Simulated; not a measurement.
A first try at the interaction energy of a dimer with the counterpoise correction of BrFH2Si, SMILES F[SiH2]Br, using the Python package of the program (0.2.0).

Notebook, run cell by cell (the value of a cell's last expression is shown):

```python
import dft
```

```python
params = {
    "basis": "def2-SVP",
    "functional": "b3lyp",
}
```

```python
FIRST = [
    ("F", (-0.3088, -0.2502, 1.5966)),
    ("Si", (0.0777, -0.085, 0.0471)),
    ("Br", (-1.3242, 1.3094, -1.0029)),
    ("H", (0.0845, -1.4094, -0.5961)),
    ("H", (1.4707, 0.435, -0.0446)),
]
SECOND = [
    ("F", (-1.3187, 1.6609, -4.1372)),
    ("Si", (-2.8019, 1.1436, -3.8051)),
    ("Br", (-2.7647, -0.8393, -2.7663)),
    ("H", (-3.5821, 1.0715, -5.0517)),
    ("H", (-3.4777, 2.1532, -2.943)),
]
```

```python
def energy(atoms, ghosts=()):
    molecule = dft.Crystal.molecule()
    for symbol, xyz in atoms:
        molecule = molecule.atom(symbol, xyz)
    calc = (
        molecule.calculation()
        .basis(gaussian=params["basis"])  # atom-centred Gaussian functions
        .functional(params["functional"])
    )
    deck = calc.input()
    if ghosts:
        deck = deck.set(dft.key.basis.gaussian.ghost_atoms, [{"symbol": s, "position_ang": list(xyz)} for s, xyz in ghosts])
    return dft.Session.from_dict(deck).plan().execute().report()["free_energy_ev"]

# monomers in their own basis and in the basis of the dimer
both = energy(FIRST + SECOND)
alone = energy(FIRST) + energy(SECOND)
ghosted = energy(FIRST, SECOND) + energy(SECOND, FIRST)
print(f"dimer {both:.6f} eV")
print(f"interaction, uncorrected   {(both - alone):8.3f} eV")
print(f"interaction, counterpoise  {(both - ghosted):8.3f} eV")
print(f"basis-set superposition    {(alone - ghosted):8.3f} eV")
```

    Traceback (most recent call last):
      File "<cell 4>", line 16, in <module>
        both = energy(FIRST + SECOND)
      File "<cell 4>", line 13, in energy
        return dft.Session.from_dict(deck).plan().execute().report()["free_energy_ev"]
               ~~~~~~~~~~~~~~~~~~~~~~~~~~~~~~~~~~~~~~~~~~~~~~~~~~~~~~^^
    TypeError: 'dict' object is not callable

Why does it end like this?

The fault: report is a dict, not a method. The correction:

```diff
--- before
+++ after
@@
         deck = deck.set(dft.key.basis.gaussian.ghost_atoms, [{"symbol": s, "position_ang": list(xyz)} for s, xyz in ghosts])
-    return dft.Session.from_dict(deck).plan().execute().report()["free_energy_ev"]
+    return dft.Session.from_dict(deck).plan().execute().report["free_energy_ev"]
```

Notebook, run cell by cell (the value of a cell's last expression is shown):

(earlier cells as before)

```python
def energy(atoms, ghosts=()):
    molecule = dft.Crystal.molecule()
    for symbol, xyz in atoms:
        molecule = molecule.atom(symbol, xyz)
    calc = (
        molecule.calculation()
        .basis(gaussian=params["basis"])  # atom-centred Gaussian functions
        .functional(params["functional"])
    )
    deck = calc.input()
    if ghosts:
        deck = deck.set(dft.key.basis.gaussian.ghost_atoms, [{"symbol": s, "position_ang": list(xyz)} for s, xyz in ghosts])
    return dft.Session.from_dict(deck).plan().execute().report["free_energy_ev"]

# monomers in their own basis and in the basis of the dimer
both = energy(FIRST + SECOND)
alone = energy(FIRST) + energy(SECOND)
ghosted = energy(FIRST, SECOND) + energy(SECOND, FIRST)
print(f"dimer {both:.6f} eV")
print(f"interaction, uncorrected   {(both - alone):8.3f} eV")
print(f"interaction, counterpoise  {(both - ghosted):8.3f} eV")
print(f"basis-set superposition    {(alone - ghosted):8.3f} eV")
```

    dimer -161327.704145 eV
    interaction, uncorrected      0.504 eV
    interaction, counterpoise     0.586 eV
    basis-set superposition       0.082 eV

Caveats:
- Total energies depend on the basis set; only differences at equal settings carry meaning.
- The dimer is a generated trial pose of unrelaxed monomers, not a minimum, so the figure is no binding energy, and the basis set is small.
- b3lyp holds the VWN-RPA fit, as in Gaussian; the form of ORCA and Turbomole is b3lyp5.
- This level lacks the dispersion part of the attraction (electrostatics and induction are there), which can decide the sign where the interaction is weak.
- Timing: 35 s on 1 thread of Arm Neoverse V1 (shared host), peak memory 0.48 GiB.
